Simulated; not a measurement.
A first try at an atomisation energy of CH5MgNS, SMILES C[S][Mg][NH2], using the program's Python interface.

`ch5mgns.xyz`
```text
9

C     0.45010    1.17980   -1.54140
S     1.86300    0.43990   -0.82540
Mg    0.48250   -0.74560    0.80160
N    -0.56740   -1.75260    2.21280
H    -0.28450    0.43330   -1.94800
H    -0.11630    1.84630   -0.78270
H     0.73790    1.88280   -2.38880
H    -1.29980   -2.30800    1.67160
H    -1.17700   -1.02210    2.78320
```

Script `tae_ch5mgns.py`:
```python
"""Energy to split CH5MgNS into its atoms."""

from collections import Counter

import dft


def total_energy(molecule, charge=0, unpaired=0):
    calc = molecule.calculation().basis(gaussian="pcseg-2").functional("pbe")
    if charge:
        calc = calc.charge(charge)
    if unpaired:
        calc = calc.spin("collinear", total=unpaired)
    return calc.run(threads=1).report()["free_energy_ev"]


def main() -> None:
    mol = dft.Crystal.molecule_from_extxyz("ch5mgns.xyz")

    # Hund ground states
    unpaired = {"C": 2, "S": 2, "Mg": 0, "N": 3, "H": 1}
    counts = Counter(site.symbol for site in mol.cartesian_sites)
    atom_energy = {s: total_energy(dft.Crystal.molecule().atom(s, (0, 0, 0)), 0, unpaired[s]) for s in counts}
    whole = total_energy(mol, 0, 0)
    for s, e in atom_energy.items():
        print(f"{s:2s} x{counts[s]}  {e:14.5f} eV")
    print(f"CH5MgNS: {whole:.5f} eV")
    split = sum(counts[s] * e for s, e in atom_energy.items()) - whole
    print(f"atomisation energy (no zero-point term): {23.060548 * split:.1f} kcal/mol, {split / sum(counts.values()):.3f} eV an atom")


if __name__ == "__main__":
    main()
```

Running `python tae_ch5mgns.py` prints:
```text
Traceback (most recent call last):
  File "tae_ch5mgns.py", line 33, in <module>
    main()
    ~~~~^^
  File "tae_ch5mgns.py", line 23, in main
    atom_energy = {s: total_energy(dft.Crystal.molecule().atom(s, (0, 0, 0)), 0, unpaired[s]) for s in counts}
                      ~~~~~~~~~~~~^^^^^^^^^^^^^^^^^^^^^^^^^^^^^^^^^^^^^^^^^^^^^^^^^^^^^^^^^^^^^^
  File "tae_ch5mgns.py", line 14, in total_energy
    return calc.run(threads=1).report()["free_energy_ev"]
           ~~~~~~~~~~~~~~~~~~~~~~~~~~^^
TypeError: 'dict' object is not callable
```

Find the fault and give the corrected script.

The fault: report is a dict, not a method. The correction:

```diff
--- before
+++ after
@@ -13,3 +13,3 @@
         calc = calc.spin("collinear", total=unpaired)
-    return calc.run(threads=1).report()["free_energy_ev"]
+    return calc.run(threads=1).report["free_energy_ev"]
```

The mended script runs so:

```console
$ python tae_ch5mgns.py
C  x1     -1028.48099 eV
S  x1    -10828.70962 eV
Mg x1     -5440.96861 eV
N  x1     -1483.89080 eV
H  x5       -13.60312 eV
CH5MgNS: -18879.71043 eV
atomisation energy (no zero-point term): 683.6 kcal/mol, 3.294 eV an atom
```

Reading the output:
- Total energies depend on the basis set; only differences at equal settings carry meaning.
- The geometry is a force-field or estimated start, not a minimum of this method, and the basis set is short of its limit. All parts are taken at fixed geometry, without zero-point energy.
- This functional overbinds, so such energies come out a few per cent too high (LDA far more).
- Run time: 5.8 s on 1 thread of Arm Neoverse V1 (shared host), peak memory 0.24 GiB.
